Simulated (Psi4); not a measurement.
# Si2H5OF (SMILES O[SiH](F)[SiH3]) at wB97X/6-31G(d) (spherical functions)

What is the energy change on altering one bond length of Si2H5OF at wB97X/6-31G* (spherical functions)? Input form: a QCSchema input.

Program for the calculation: Psi4 1.11.

3 further runs of the same task are left out: 3 that didn't finish.

## Step 1: The molecule

Si2H5OF has 9 atoms, charge 0, and is taken as a singlet. SMILES: `O[SiH](F)[SiH3]`. The shape is that of a PBE0-D4/def2-TZVP optimisation. This is one conformer, not always the lowest.

Bond lengths: O1–Si2 1.636 Å, Si2–F3 1.603 Å, Si2–Si4 2.339 Å, O1–H5 0.959 Å, Si2–H6 1.488 Å, Si4–H7 1.487 Å, Si4–H8 1.487 Å, Si4–H9 1.486 Å. Some angles: O1–Si2–F3 110.2°, O1–Si2–Si4 106.9°, F3–Si2–Si4 109.3°, O1–Si2–H6 110.6°, F3–Si2–H6 105.0°, Si4–Si2–H6 114.9°, Si2–O1–H5 118.9°, Si2–Si4–H7 109.6°, Si2–Si4–H8 109.5°, Si2–Si4–H9 110.3°.

## Step 2: Energy and gradient at wB97X/6-31G(d) (spherical functions)

Input file fh5osi2.json:

```json
{
  "schema_name": "qcschema_input",
  "schema_version": 1,
  "molecule": {
    "schema_name": "qcschema_molecule",
    "schema_version": 2,
    "symbols": ["O", "Si", "F", "Si", "H", "H", "H", "H", "H"],
    "geometry": [-0.7417175, -1.15424472, 3.34122476, -1.57130727, -0.30349002, 0.48698242, -3.35539771, 2.14257148, 0.60357852, 2.14483915, 0.70127736, -1.68506879, -1.98515729, -1.90030859, 4.42762831, -3.14563811, -2.29677313, -0.71922976, 1.50932426, 1.6262983, -4.26171036, 3.74487026, -1.59719652, -1.91599332, 3.56742498, 2.69399356, -0.30953714],
    "molecular_charge": 0,
    "molecular_multiplicity": 1,
    "fix_symmetry": "c1"
  },
  "driver": "gradient",
  "model": {
    "method": "wb97x",
    "basis": "6-31G*"
  },
  "keywords": {
    "puream": true,
    "e_convergence": 1e-09,
    "d_convergence": 1e-08,
    "scf_type": "pk",
    "dft_radial_points": 99,
    "dft_spherical_points": 590,
    "scf_properties": ["WIBERG_LOWDIN_INDICES", "LOWDIN_CHARGES", "DIPOLE"]
  }
}
```

Command:

```console
psi4 --qcschema fh5osi2.json -n 1 --memory 2200MB
```

stdout:

```text
[...]
  Running in c1 symmetry.
[...]
  Nuclear repulsion =  227.836453994188162
[...]
  Multiplicity = 1
[...]
  Nalpha       = 25
  Nbeta        = 25
[...]
    Number of basis functions: 74
[...]
   @RKS iter   1:  -756.90266031980650   -7.34416e-01   8.39841e-03 DIIS/ADIIS
[...]
   @RKS iter  11:  -757.05390732497460   -5.79803e-12   4.38209e-09 DIIS
[...]
    Orbital Energies [Eh]
    ---------------------
    Doubly Occupied:
       1A    -66.173770     2A    -66.103930     3A    -24.734014
       4A    -19.223473     5A     -5.427159     6A     -5.373089
       7A     -3.785017     8A     -3.782993     9A     -3.780892
      10A     -3.727984    11A     -3.727910    12A     -3.727529
      13A     -1.296240    14A     -1.142071    15A     -0.709589
      16A     -0.651975    17A     -0.614766    18A     -0.558481
      19A     -0.543690    20A     -0.513677    21A     -0.467561
      22A     -0.455306    23A     -0.453298    24A     -0.442966
      25A     -0.384961
[...]
  @RKS Final Energy:  -757.05390732497460
   => Energetics <=
    Nuclear Repulsion Energy =            227.8364539941881617
    One-Electron Energy =               -1502.7446348924388531
    Two-Electron Energy =                 564.3671170116106168
    DFT Exchange-Correlation Energy =     -46.5128434383344214
    Empirical Dispersion Energy =           0.0000000000000000
    VV10 Nonlocal Energy =                  0.0000000000000000
    Total Energy =                       -757.0539073249746025
[...]
 Multipole Moments:
 ------------------------------------------------------------------------------------
     Multipole            Electronic (a.u.)      Nuclear  (a.u.)        Total (a.u.)
 ------------------------------------------------------------------------------------
 L = 1.  Multiply by 2.5417464519 to convert [e a0] to [Debye]
 Dipole X            :         -4.8803764            4.6783237           -0.2020527
 Dipole Y            :          1.8921223           -2.4658251           -0.5737028
 Dipole Z            :          2.4452762           -2.2829391            0.1623371
 Magnitude           :                                                    0.6295344
[...]
  -Total Gradient:
     Atom            X                  Y                   Z
    ------   -----------------  -----------------  -----------------
       1       -0.006850434950     0.001660695692    -0.006996574011
       2       -0.005128461258     0.003310219171     0.010696911909
       3        0.006533691642    -0.008936656001    -0.000332857279
       4        0.003755344841     0.001573071268    -0.002287442600
       5        0.003338723862     0.001706323645    -0.002539574353
       6       -0.000513692056     0.000885901634     0.000659801773
       7       -0.000416973065    -0.000131260095     0.000261956792
       8       -0.000349772340    -0.000068009787     0.000236221102
       9       -0.000230898539    -0.000035144473     0.000291268359
[...]
```

Wall time 38 s (1 thread of Intel Xeon Platinum 8259CL at 2.50GHz (Skylake/Cascade Lake), shared host); peak memory 1.2 GiB.

## Step 3: The distorted shape, same level

Input file job.json:

```json
{
  "schema_name": "qcschema_input",
  "schema_version": 1,
  "molecule": {
    "schema_name": "qcschema_molecule",
    "schema_version": 2,
    "symbols": ["O", "Si", "F", "Si", "H", "H", "H", "H", "H"],
    "geometry": [-0.9550827, -1.45312002, 3.13491769, -1.78467247, -0.60236532, 0.28067535, -3.5687629, 1.84369618, 0.39727145, 1.93147395, 0.40240206, -1.89137586, -2.19852249, -2.1991839, 4.22132124, -3.3590033, -2.59564844, -0.92553683, 1.29595906, 1.327423, -4.46801743, 3.53150506, -1.89607182, -2.12230039, 3.56742498, 2.69399356, -0.30953714],
    "molecular_charge": 0,
    "molecular_multiplicity": 1,
    "fix_symmetry": "c1",
    "fix_com": true,
    "fix_orientation": true
  },
  "driver": "gradient",
  "model": {
    "method": "wb97x",
    "basis": "6-31G*"
  },
  "keywords": {
    "puream": true,
    "e_convergence": 1e-09,
    "d_convergence": 1e-08,
    "scf_type": "pk",
    "dft_radial_points": 99,
    "dft_spherical_points": 590,
    "scf_properties": ["QUADRUPOLE", "LOWDIN_CHARGES", "WIBERG_LOWDIN_INDICES"]
  }
}
```

Command:

```console
psi4 --qcschema job.json -n 1 --memory 2200MB
```

stdout (excerpt; [...] marks lines left out):

```text
[...]
  Running in c1 symmetry.
[...]
  Nuclear repulsion =  226.960617093929073
[...]
  Multiplicity = 1
[...]
  Nalpha       = 25
  Nbeta        = 25
[...]
    Number of basis functions: 74
[...]
   @RKS iter   1:  -756.88880312307208   -7.88891e-01   8.40491e-03 DIIS/ADIIS
[...]
   @RKS iter  11:  -757.04120573394266   -5.00222e-12   4.45324e-09 DIIS
[...]
    Orbital Energies [Eh]
    ---------------------
    Doubly Occupied:
       1A    -66.176779     2A    -66.119844     3A    -24.735607
       4A    -19.224817     5A     -5.430037     6A     -5.385084
       7A     -3.787873     8A     -3.785870     9A     -3.783829
      10A     -3.740442    11A     -3.739984    12A     -3.739542
      13A     -1.297760    14A     -1.143392    15A     -0.709867
      16A     -0.647680    17A     -0.615989    18A     -0.559997
      19A     -0.544842    20A     -0.514861    21A     -0.468553
      22A     -0.457790    23A     -0.444780    24A     -0.434512
      25A     -0.386206
[...]
  @RKS Final Energy:  -757.04120573394266
   => Energetics <=
    Nuclear Repulsion Energy =            226.9606170939290735
    One-Electron Energy =               -1500.8439049269477437
    Two-Electron Energy =                 563.3172266040567138
    DFT Exchange-Correlation Energy =     -46.4751445049807970
    Empirical Dispersion Energy =           0.0000000000000000
    VV10 Nonlocal Energy =                  0.0000000000000000
    Total Energy =                       -757.0412057339426610
[...]
 Multipole Moments:
[...]
  -Total Gradient:
     Atom            X                  Y                   Z
    ------   -----------------  -----------------  -----------------
       1       -0.006807607671     0.001665764559    -0.006265354679
       2       -0.004965552296     0.002027322752     0.008688908799
       3        0.006182635951    -0.008429206879    -0.000013146345
       4       -0.020338738203    -0.032303693596    -0.025731848798
       5        0.003332139277     0.001727034475    -0.002546126288
       6       -0.000937831574     0.000812194961     0.001041350001
       7       -0.001199583716    -0.000848795083    -0.000422990941
       8       -0.000920528876    -0.001107392163    -0.000225577094
       9        0.025845485736     0.036490719858     0.025516412889
[...]
```

It took 34 s on 1 thread of Intel Xeon Platinum 8259CL at 2.50GHz (Skylake/Cascade Lake), shared host; peak memory 1.2 GiB.

## Step 4: What came out

Level: wB97X/6-31G* (spherical functions).

| quantity | value |
| --- | --- |
| first shape: total energy | -757.05391 Eh |
| first shape: dipole moment | 1.60 D |
| first shape: HOMO energy | -10.48 eV |
| first shape: LUMO energy | 2.44 eV |
| first shape: HOMO–LUMO gap | 12.92 eV |
| first shape: largest force on an atom | 0.633 eV/Å |
| distorted shape: total energy | -757.04121 Eh |
| distorted shape: dipole moment | 1.88 D |
| distorted shape: HOMO energy | -10.51 eV |
| distorted shape: LUMO energy | 2.10 eV |
| distorted shape: HOMO–LUMO gap | 12.61 eV |
| distorted shape: largest force on an atom | 2.647 eV/Å |
| energy change with the Si4–H9 bond stretched from 1.486 to 1.709 Å | 0.346 eV |

In words: With the Si4–H9 bond stretched from 1.486 to 1.709 Å the energy rises by 0.35 eV (33.3 kJ/mol). The first shape isn't relaxed at this level, so the change isn't measured from a minimum. The largest force (first shape) is 0.63 eV/Å: the shape isn't a stationary point for this species at this level.
